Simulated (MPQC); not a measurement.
**MP2/STO-6G run of ZnF2 (SMILES [F][Zn][F])**

Aim: the energy change on altering one bond length of ZnF2 at MP2/STO-6G, from 2 runs. 

Program for the calculation: MPQC 2.3.1.

11 further runs of the same task are left out: 6 that didn't finish, 5 set aside as unsound or not needed. Runs told in other sessions of the task aren't counted.

### 1 The structure to begin with

The species is ZnF2 (3 atoms), meant as a singlet with charge 0. SMILES: `[F][Zn][F]`. The shape is that of a PBE0-D4/def2-TZVP optimisation.

Bond lengths: F1–Zn2 1.732 Å, Zn2–F3 1.732 Å. Angles: F1–Zn2–F3 180.0°.

### 2 Energy and forces at MP2/STO-6G

run.in

```
molecule<Molecule>: (
   symmetry = c1
   unit = bohr
   { atoms geometry } = {
      F  [ -2.65487623 1.36646096 -1.31789500 ]
      Zn [ -0.00699199 -0.04119603 -0.00850377 ]
      F  [ 2.64127020 -1.44771918 1.30145438 ]
   }
)
basis<GaussianBasisSet>: (
   name = "STO-6G"
   molecule = $:molecule
   puream = no
)
mpqc: (
   checkpoint = no
   savestate = no
   restart = no
   do_energy = yes
   do_gradient = yes
   optimize = no
   mole<MBPT2>: (
      molecule = $:molecule
      basis = $:basis
      memory = 1000000000
      method = mp
      nfzc = 0
      reference<CLHF>: (
         molecule = $:molecule
         basis = $:basis
         total_charge = 0
         memory = 1000000000
         print_evals = yes
         maxiter = 60
         guess_wavefunction<CLHF>: (
            molecule = $:molecule
            total_charge = 0
            memory = 1000000000
            value_accuracy = 1e-3
            basis<GaussianBasisSet>: (
               name = "STO-3G"
               molecule = $:molecule
            )
         )
      )
   )
)
```

Command:

```
mpqc -o run.out run.in
```

Output:

```text
MPQC: Massively Parallel Quantum Chemistry
[...]
      CLSCF::init: total charge = 0
[...]
      nbasis = 28
[...]
      iter     1 energy = -1950.9505125012 delta = 5.04503e-01
[...]
  LUMO is    25   A =   0.237796
  total scf energy = -1966.4172348678
[...]
  MP2 correlation energy [au]:         -0.159531966379
  MP2 energy [au]:                   -1966.576766834158
[...]
Value of the MolecularEnergy: -1966.5767668342
  Gradient of the MolecularEnergy:
      1   -0.1009242012
      2    0.0536521190
      3   -0.0499077141
      4   -0.0000133876
      5   -0.0000422036
      6   -0.0000206623
      7    0.1009375888
      8   -0.0536099154
      9    0.0499283764
[...]
        symmetry = c1
[...]
```

Run time: 12 s. Hardware: 1 thread of Arm Neoverse N1, shared host.

### 3 The distorted shape at the same level

mol.in

```
% F2Zn
molecule<Molecule>: (
  symmetry = c1
  unit = bohr
  { atoms geometry } = {
    F  [ -2.52243667   1.29611969  -1.25238386 ]
    Zn [ 0.12544758  -0.11153731   0.05700737 ]
    F  [ 2.64127020  -1.44771918   1.30145438 ]
  }
)
basis<GaussianBasisSet>: (
  name = "STO-6G"
  molecule = $:molecule
  puream = no
)
mpqc: (
  checkpoint = no
  savestate = no
  restart = no
  do_energy = yes
  do_gradient = yes
  optimize = no
  mole<MBPT2>: (
    molecule = $:molecule
    basis = $:basis
    memory = 1000000000
    method = mp
    nfzc = 0
    reference<CLHF>: (
      molecule = $:molecule
      basis = $:basis
      total_charge = 0
      memory = 1000000000
      print_evals = yes
      maxiter = 60
      guess_wavefunction<CLHF>: (
        molecule = $:molecule
        total_charge = 0
        memory = 1000000000
        value_accuracy = 1e-3
        basis<GaussianBasisSet>: (
          name = "STO-3G"
          molecule = $:molecule
        )
      )
    )
  )
)
```

Command:

```
mpqc mol.in > mol.out
```

Output:

```text
MPQC: Massively Parallel Quantum Chemistry
[...]
      CLSCF::init: total charge = 0
[...]
      nbasis = 28
[...]
      iter     1 energy = -1951.0334264781 delta = 5.04444e-01
[...]
  LUMO is    25   A =   0.250228
  total scf energy = -1966.4418731891
[...]
  MP2 correlation energy [au]:         -0.154653717909
  MP2 energy [au]:                   -1966.596526906990
[...]
Value of the MolecularEnergy: -1966.5965269070
  Gradient of the MolecularEnergy:
      1   -0.0986300209
      2    0.0524328646
      3   -0.0487731261
      4    0.0053905859
      5   -0.0029116921
      6    0.0026525976
      7    0.0932394351
      8   -0.0495211726
      9    0.0461205285
[...]
        symmetry = c1
[...]
```

Run time: 12 s. Hardware: 1 thread of Arm Neoverse N1, shared host.

### 4 Results

At MP2/STO-6G:

| quantity | value |
| --- | --- |
| first shape: total energy | -1966.57677 Eh |
| first shape: HOMO energy (Hartree–Fock orbitals) | -5.24 eV |
| first shape: LUMO energy (Hartree–Fock orbitals) | 6.47 eV |
| first shape: HOMO–LUMO gap (Hartree–Fock orbitals) | 11.72 eV |
| first shape: correlation energy | -159.5 mEh |
| first shape: largest force on an atom | 6.413 eV/Å |
| distorted shape: total energy | -1966.59653 Eh |
| distorted shape: HOMO energy (Hartree–Fock orbitals) | -5.42 eV |
| distorted shape: LUMO energy (Hartree–Fock orbitals) | 6.81 eV |
| distorted shape: HOMO–LUMO gap (Hartree–Fock orbitals) | 12.23 eV |
| distorted shape: correlation energy | -154.7 mEh |
| distorted shape: largest force on an atom | 6.268 eV/Å |
| energy change with the Zn2–F3 bond shortened from 1.732 to 1.645 Å | -0.538 eV |

In words: With the Zn2–F3 bond shortened from 1.732 to 1.645 Å the energy falls by 0.54 eV (12.4 kcal/mol). The first shape isn't relaxed at this level, so the change isn't measured from a minimum. The minimal basis adds a large error of its own. The largest force (first shape) is 6.41 eV/Å: too large for a shape near rest; a basis without polarisation functions on a geometry from another level can give that.
